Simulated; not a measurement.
# Ge (buck sheet): nanoribbons, part 4 of 4

The question, for Ge (buck sheet): how edge energy and gap follow a ribbon's edge and width; the parent structure is relaxed first.

DFT PBEsol, scalar-relativistic, plane waves, PAW. Earlier steps stand in the parts before.

## Step 11: More of the same log: armchair ribbon, 6 formula units a period, edges capped with H

The log, continued:

```text
WARN: The output density's exchange-correlation potential varies sharply where the density is thin. Do not read a vacuum level from v_tot or v_xc, or from such a field of the output density. On a cell that repeats whose density bears no net charge and no dipole along the vacuum's axis use v_es (v_loc + v_h of the components); under efield.dipole_correction with no amplitude use v_es + v_field, which holds any external_charges[].barrier, or the levels of the report's work_function block, which leave it out; under a non-zero efield.amplitude the vacuum is tilted and has no level; on a cell that repeats and bears such a dipole with no correction it is tilted too, and efield.dipole_correction with no amplitude gives each side of its ramp a level where efield: is served; in a cell that repeats whose density bears a net charge (total_charge, or a fill off its count) it is curved and has none; of a slab under crystal.periodic whose density bears no net charge use v_es, which has a level on each side, short of where the two are joined; of another it falls or rises all the way out and has none; of a slab beside external_charges read slab_vacuum_level instead, which it has where they leave it neutral. The grid or the basis barely resolves most such structure, and the values can differ between equally converged runs; as a rule a tighter scf.convergence.dr2_threshold does not remove it. Where the density itself ripples (under the LDA too) a higher basis.ecutwfc lessens it. The files hold the spikes' plane waves up to the density's cutoff. Files: v_tot_of_output_density and the like, and their columns of v_z.tsv (output.write_potential); v_xc_of_output_density and the like, and their columns of v_comp_z.tsv (output.write_potential_components). Measured: with its Gaussian average of σ = 0.25 Å subtracted twice, the exchange-correlation potential is over 0.1 eV at 534 of the grid points where the equally averaged density (valence and model cores) is under 1e-3 e/Å³, and 0.402 eV at the most among them, at an averaged density of 8.1e-7 e/Å³. The input density's (outcome.potential() and, of a run that writes arrays, v_tot and v_xc) is over 0.1 eV, so measured, at 528 points of its own thin density, 0.397 eV at the most. See output.write_potential in the manual, Limitations
SCF converged after 6 iterations
Free energy (F): -51095.917852 eV
Harris-Foulkes:  -51095.917852 eV  (|F-HF|=2.04e-10)
Internal energy: -51095.917852 eV  (E = F + TS)
E sigma→0 (E₀):  -51095.917852 eV
Fermi energy:    -2.146710 eV
--- Per-component energies (eV) ---
  E_band       = -3551.911581
  E_kinetic    = 1377.543496
  E_local      = -85536.809917  (includes V_loc(G=0)·N_el)
  E_nonlocal   = 5038.422096
  E_hartree    = 40058.627984
  E_xc         = -923.441224
  E_vxc        = -806.478870  (∫ρ·V_xc dr)
  E_paw        = -23740.107572  (= ΣΔE_a)
  E_vpaw       = -3741.844116  (= ΣTr[D̂ρ^β])
  E_aug_tail   = -0.001180  (compensation charges beyond the density's cutoff)
  E_ewald      = 12618.833230
  E_core_change = 11.015235  (= ΣΔE_core)
  E_smearing   = -0.000000  (= −TS)
  E_closure    = 0.000000  (closes the sum)
  Σ components = -51095.917852   (vs F -51095.917852, Δ=0.00e0)
--- Forces (eV/Å), atoms counted from 1 ---
  atom   1  Ge     0.00199310    -0.00345861     0.00811516
  atom   2  Ge     0.01214545     0.00636867    -0.01066214
  atom   3  Ge     0.00354140    -0.00351006     0.00605569
  atom   4  Ge    -0.00354140    -0.00351006     0.00605569
  atom   5  Ge    -0.01214545     0.00636867    -0.01066214
  atom   6  Ge    -0.00199310    -0.00345861     0.00811516
  atom   7  Ge     0.01214545    -0.00636867     0.01066214
  atom   8  Ge    -0.00354140     0.00351006    -0.00605569
  atom   9  Ge     0.00199310     0.00345861    -0.00811516
  atom  10  Ge    -0.00199310     0.00345861    -0.00811516
  atom  11  Ge     0.00354140     0.00351006    -0.00605569
  atom  12  Ge    -0.01214545    -0.00636867     0.01066214
  atom  13  H     -0.01491031    -0.01160043     0.01051927
  atom  14  H      0.01491031    -0.01160043     0.01051927
  atom  15  H     -0.01491031     0.01160043    -0.01051927
  atom  16  H      0.01491031     0.01160043    -0.01051927
  max |Σ_I F_I| component: 1.73e-18 eV/Å
--- Stress (GPa, compression-positive) ---
       -0.013149      -0.000000      -0.000000
       -0.000000       0.010515      -0.000411
       -0.000000      -0.000411      -0.002366
  P = ⅓ Tr σ = -0.0017 GPa (-0.017 kbar)
--- Band table (eV; the first three rows and the last of 5) ---
  k-point 0: bands = ["-26.7173", "-26.7094", "-26.6976", "-26.6829", "-26.6772", "-26.6748", "-26.6708", "-26.6682", "-26.6641", "-26.6623", "-26.6587", "-26.6574", "-26.6538", "-26.6420", "-26.6225", "-26.5982", "-26.5958", "-26.5790", "-26.5765", "-26.5669", "-26.5651", "-26.5589", "-26.5515", "-26.5514", "-26.5459", "-26.5454", "-26.5347", "-26.5209", "-26.5028", "-26.4988", "-26.4962", "-26.4857", "-26.4708", "-26.4707", "-26.4663", "-26.4601", "-26.4576", "-26.4563", "-26.4554", "-26.4528", "-26.4366", "-26.4325", "-26.4249", "-26.4216", "-26.4112", "-26.4008", "-26.3999", "-26.3993", "-26.3775", "-26.3774", "-26.3634", "-26.3462", "-26.3442", "-26.3427", "-26.3263", "-26.3199", "-26.2982", "-26.2711", "-26.2684", "-26.2572", "-13.5024", "-13.0729", "-12.3110", "-11.3829", "-11.3575", "-10.9166", "-10.3680", "-10.0519", "-9.7778", "-8.9237", "-7.5125", "-6.5020", "-6.2911", "-6.0777", "-5.6602", "-5.0424", "-4.7371", "-4.7288", "-4.5072", "-3.9107", "-3.6361", "-3.4302", "-3.0154", "-2.9796", "-2.7205", "-2.3797", "-1.9137", "-1.5111", "-1.4803", "-0.6008", "-0.4778", "0.1713", "0.2565", "0.2863", "0.8355", "1.5260", "1.5975", "1.6200", "1.8550", "1.9065", "2.3338", "2.3355", "2.3589", "2.3993"]
  k-point 1: bands = ["-26.7156", "-26.7081", "-26.6960", "-26.6835", "-26.6770", "-26.6758", "-26.6718", "-26.6690", "-26.6646", "-26.6634", "-26.6586", "-26.6571", "-26.6511", "-26.6433", "-26.6232", "-26.6042", "-26.5889", "-26.5800", "-26.5769", "-26.5684", "-26.5623", "-26.5599", "-26.5538", "-26.5528", "-26.5454", "-26.5428", "-26.5323", "-26.5265", "-26.5063", "-26.5023", "-26.4929", "-26.4874", "-26.4745", "-26.4658", "-26.4648", "-26.4599", "-26.4573", "-26.4555", "-26.4528", "-26.4494", "-26.4365", "-26.4334", "-26.4252", "-26.4248", "-26.4148", "-26.4047", "-26.3989", "-26.3982", "-26.3764", "-26.3744", "-26.3595", "-26.3441", "-26.3412", "-26.3394", "-26.3269", "-26.3193", "-26.3000", "-26.2734", "-26.2702", "-26.2594", "-13.4589", "-13.0325", "-12.2826", "-11.6074", "-11.3783", "-11.2071", "-10.0647", "-10.0525", "-9.4949", "-8.9980", "-7.6176", "-6.4244", "-6.2187", "-6.1589", "-5.5483", "-4.9817", "-4.7336", "-4.6310", "-4.4857", "-3.9801", "-3.6215", "-3.3995", "-3.2209", "-3.1941", "-2.7645", "-2.6729", "-1.6197", "-1.4735", "-1.3038", "-0.5618", "-0.3834", "0.0786", "0.2720", "0.3115", "0.4402", "1.1100", "1.5432", "1.8174", "1.8774", "2.0054", "2.2723", "2.2872", "2.4241", "2.4994"]
  k-point 2: bands = ["-26.7108", "-26.7049", "-26.6915", "-26.6847", "-26.6787", "-26.6762", "-26.6740", "-26.6719", "-26.6661", "-26.6660", "-26.6596", "-26.6529", "-26.6465", "-26.6451", "-26.6259", "-26.6114", "-26.5821", "-26.5806", "-26.5752", "-26.5726", "-26.5629", "-26.5592", "-26.5569", "-26.5542", "-26.5430", "-26.5412", "-26.5328", "-26.5281", "-26.5169", "-26.5014", "-26.4939", "-26.4889", "-26.4788", "-26.4643", "-26.4596", "-26.4580", "-26.4528", "-26.4527", "-26.4490", "-26.4449", "-26.4361", "-26.4349", "-26.4324", "-26.4268", "-26.4212", "-26.4143", "-26.3983", "-26.3976", "-26.3702", "-26.3659", "-26.3510", "-26.3392", "-26.3350", "-26.3346", "-26.3255", "-26.3172", "-26.3046", "-26.2801", "-26.2751", "-26.2657", "-13.3293", "-12.9127", "-12.2056", "-12.0201", "-11.6265", "-11.4850", "-10.0048", "-9.6100", "-9.1780", "-8.8989", "-7.8867", "-6.4853", "-6.1256", "-6.0397", "-5.2373", "-4.8773", "-4.6335", "-4.4595", "-4.4186", "-4.1026", "-3.7651", "-3.5542", "-3.5394", "-3.4317", "-3.0927", "-2.8978", "-1.4308", "-1.1991", "-0.8672", "-0.7658", "-0.2614", "0.0716", "0.2593", "0.3048", "0.4106", "0.4323", "1.3386", "1.3442", "1.7468", "2.0847", "2.3390", "2.4078", "2.6575", "2.7408"]
  k-point 4: bands = ["-26.6998", "-26.6998", "-26.6853", "-26.6853", "-26.6798", "-26.6798", "-26.6776", "-26.6776", "-26.6695", "-26.6695", "-26.6555", "-26.6555", "-26.6394", "-26.6394", "-26.6276", "-26.6276", "-26.5800", "-26.5800", "-26.5714", "-26.5714", "-26.5662", "-26.5662", "-26.5592", "-26.5592", "-26.5386", "-26.5386", "-26.5299", "-26.5299", "-26.5113", "-26.5113", "-26.4986", "-26.4986", "-26.4681", "-26.4681", "-26.4536", "-26.4536", "-26.4481", "-26.4481", "-26.4441", "-26.4441", "-26.4376", "-26.4376", "-26.4333", "-26.4333", "-26.4293", "-26.4293", "-26.3992", "-26.3992", "-26.3485", "-26.3485", "-26.3442", "-26.3442", "-26.3303", "-26.3303", "-26.3136", "-26.3136", "-26.2996", "-26.2996", "-26.2820", "-26.2820", "-12.8266", "-12.8266", "-12.4309", "-12.4309", "-11.8248", "-11.8248", "-9.6992", "-9.6992", "-8.6589", "-8.6589", "-7.5213", "-7.5213", "-5.6294", "-5.6294", "-4.9125", "-4.9125", "-4.3044", "-4.3044", "-4.2057", "-4.2057", "-4.0266", "-4.0266", "-3.8090", "-3.8090", "-3.3371", "-3.3371", "-1.1839", "-1.1839", "-0.5266", "-0.5266", "-0.0919", "-0.0919", "0.0082", "0.0082", "0.6393", "0.6393", "0.8165", "0.8165", "1.8351", "1.8351", "2.1247", "2.1247", "2.5994", "2.5994"]
--- Relaxed structure (4 steps of the walk, 4 accepted, 1 SCFs on fresh bases) ---
  F+E_penalty+E_count = -51095.91785217 eV   max|allowed force component| = 1.491e-2 eV/Å   (the final SCF, on the basis selected at the relaxed cell)
  cell:  # Å, volume = 1484.8690 Å³
    - [21.5, 0.0, 0.0]
    - [0.0, 10.0, 1.9341710656835864e-113]
    - [0.0, 1.336133778874683e-113, 6.9063674784049125]
  atoms:
    - { symbol: Ge, position: [0.6386158003355347, 0.46624156334623484, 0.3326624239118942] }
    - { symbol: Ge, position: [0.7289766733808373, 0.46730191095309154, 0.837850115965832] }
    - { symbol: Ge, position: [0.4534466404330048, 0.4670964103462272, 0.33333238273509663] }
    - { symbol: Ge, position: [0.5465533595669951, 0.4670964103462272, 0.8333323827350967] }
    - { symbol: Ge, position: [0.2710233266191626, 0.46730191095309154, 0.3378501159658321] }
    - { symbol: Ge, position: [0.36138419966446544, 0.46624156334623484, 0.832662423911894] }
    - { symbol: Ge, position: [0.7289766733808373, 0.5326980890469084, 0.16214988403416788] }
    - { symbol: Ge, position: [0.5465533595669951, 0.5329035896537727, 0.16666761726490328] }
    - { symbol: Ge, position: [0.6386158003355347, 0.5337584366537651, 0.6673375760881058] }
    - { symbol: Ge, position: [0.36138419966446544, 0.5337584366537651, 0.16733757608810576] }
    - { symbol: Ge, position: [0.4534466404330048, 0.5329035896537727, 0.6666676172649032] }
    - { symbol: Ge, position: [0.2710233266191626, 0.5326980890469084, 0.6621498840341679] }
    - { symbol: H, position: [0.7899354835738565, 0.5049860815901653, 0.7288168770397832] }
    - { symbol: H, position: [0.21006451642614343, 0.5049860815901653, 0.2288168770397832] }
    - { symbol: H, position: [0.7899354835738565, 0.49501391840983466, 0.27118312296021674] }
    - { symbol: H, position: [0.21006451642614343, 0.49501391840983466, 0.7711831229602166] }
--- Löwdin populations: 16 sites ---
  site symbol       q [e]
     0     Ge     13.9712
     1     Ge     13.9179
     2     Ge     13.9652
     3     Ge     13.9652
     4     Ge     13.9179
     5     Ge     13.9712
     6     Ge     13.9179
     7     Ge     13.9652
     8     Ge     13.9712
     9     Ge     13.9712
    10     Ge     13.9652
    11     Ge     13.9179
    12      H      1.0105
    13      H      1.0105
    14      H      1.0105
    15      H      1.0105
  spilling = 0.003143 (of n_electrons = 172.000000)
```

Wall time 45 s (4 threads of Intel Xeon 6975P-C (Granite Rapids), shared host); peak memory 3.6 GiB.

Relaxation path:

| step | energy from step 1 (eV/cell) | largest force component (eV/Å) | pressure (GPa) | volume (Å³) |
| --- | --- | --- | --- | --- |
| 1 | 0.0000 | 0.5818 | -0.13 | 1485.23 |
| 2 | -0.0603 | 0.0651 | 0.02 | 1485.81 |
| 3 | -0.0674 | 0.0279 | -0.01 | 1484.71 |
| 4 | -0.0687 | 0.0149 | 0.00 | 1484.87 |
| 5 | -0.0687 | 0.0149 | 0.00 | 1484.87 |

Step 1 is the start. Step 5 repeats the geometry before on a plane-wave basis chosen anew for that cell, so the energy can jump there without any move; the table keeps such jumps.

| input's cell | before | after | change |
| --- | --- | --- | --- |
| a (Å) | 21.500 | 21.500 | +0.0 % |
| b (Å) | 10.000 | 10.000 | +0.0 % |
| c (Å) | 6.908 | 6.906 | -0.0 % |
| volume (Å³/atom) | 92.83 | 92.80 | -0.0 % |

The largest move, 0.07 Å, apart from the change of the cell, is shared by several atoms, Ge7 among them.

By site:

| atom | Löwdin electrons |
| --- | --- |
| Ge1 | 13.97 |
| Ge2 | 13.92 |
| Ge3 | 13.97 |
| Ge4 | 13.97 |
| Ge5 | 13.92 |
| Ge6 | 13.97 |
| Ge7 | 13.92 |
| Ge8 | 13.97 |
| Ge9 | 13.97 |
| Ge10 | 13.97 |
| Ge11 | 13.97 |
| Ge12 | 13.92 |
| H13 | 1.01 |
| H14 | 1.01 |
| H15 | 1.01 |
| H16 | 1.01 |

The Löwdin counts miss 0.54 of the 172 electrons, which the atomic orbitals do not span, so they are no charges.

Density in a lattice plane of the grid's cell (edges 21.50 and 6.91 Å, at 0.466 of the third edge), which holds Ge.

Ten even steps from '0' (0.00 e/Å³) to '9' (39.19 e/Å³):
```
000000000500090002100000
000000000000000000000000
000000000000000000000000
000000110009000500000000
000000000000000000000000
000000000000000000000000
```
Columns run along the first of these edges and rows up along the second, over one cell in 24 and 6 even steps from the bottom left corner. Atoms in the plane (fractional): Ge at (0.64, 0.33), Ge at (0.73, 0.84), Ge at (0.45, 0.33), Ge at (0.55, 0.83), Ge at (0.27, 0.34), Ge at (0.36, 0.83).

ELF in the same plane.

Values, 6 rows by 12 columns:
```
0.00 0.01 0.98 0.58 0.25 0.60 0.51 0.42 0.59 0.09 0.69 0.00
0.00 0.00 0.77 0.31 0.57 0.45 0.58 0.62 0.37 0.55 0.97 0.00
0.00 0.00 0.01 0.68 0.11 0.52 0.37 0.23 0.62 0.01 0.01 0.00
0.00 0.00 0.69 0.09 0.59 0.42 0.51 0.60 0.25 0.58 0.98 0.01
0.00 0.00 0.97 0.56 0.36 0.62 0.58 0.45 0.58 0.30 0.78 0.00
0.00 0.00 0.00 0.01 0.64 0.22 0.37 0.53 0.11 0.70 0.01 0.00
```
Columns run along the first of these edges and rows up along the second, over one cell in 12 and 6 even steps from the bottom left corner. Atoms in the plane (fractional): Ge at (0.64, 0.33), Ge at (0.73, 0.84), Ge at (0.45, 0.33), Ge at (0.55, 0.83), Ge at (0.27, 0.34), Ge at (0.36, 0.83).

Both are smooth fields of the valence electrons: close to the nuclei they are not physical.

The highest ELF values outside the cores: 1.00 at H; 0.77 beside Ge, off the lines to its neighbours, 1.4 Å from Ge; 0.74 between the atoms, 1.2 Å from Ge.

Read-outs of the relaxation:

| Quantity | Value |
| --- | --- |
| edge energy (eV/Å) | 0.121 |
| period (Å) | 6.906 |
| gap on the mesh (eV) | 0.47 |
| highest filled level under vacuum (eV) | 4.71 |

## Step 12: Outcome

What follows sums up all 4 parts.

| quantity | value |
| --- | --- |
| relaxed cell | a = 3.988 Å, b = 3.988 Å, c = 24.793 Å, α = 90.00°, β = 90.00°, γ = 120.00° |
| space group (0.01 Å) | P-3m1 (No. 164) |
| armchair ribbon, N = 5 with H caps | edge energy 0.125 eV/Å; period 6.902 Å; gap on the mesh 0.07 eV; Fermi level under vacuum 4.48 eV |
| armchair ribbon, N = 6 with H caps | edge energy 0.121 eV/Å; period 6.906 Å; gap on the mesh 0.47 eV; highest filled level under vacuum 4.71 eV |
| step 5, run with mixing.algorithm msr1, mixing.beta 0.9, mixing.ndim 2 (against step 4) | 0.0 meV/atom |

In words: The values of the edge energy lie too close together to rank. Gaps run from 0.07 eV (armchair ribbon, N = 5 with H caps) to 0.47 eV (armchair ribbon, N = 6 with H caps), against 0.00 eV in the sheet. Each relaxation kept the symmetry of its start.

These are semilocal Kohn-Sham gaps, which aren't the measured quantity. Such gaps usually fall short of the measured ones.
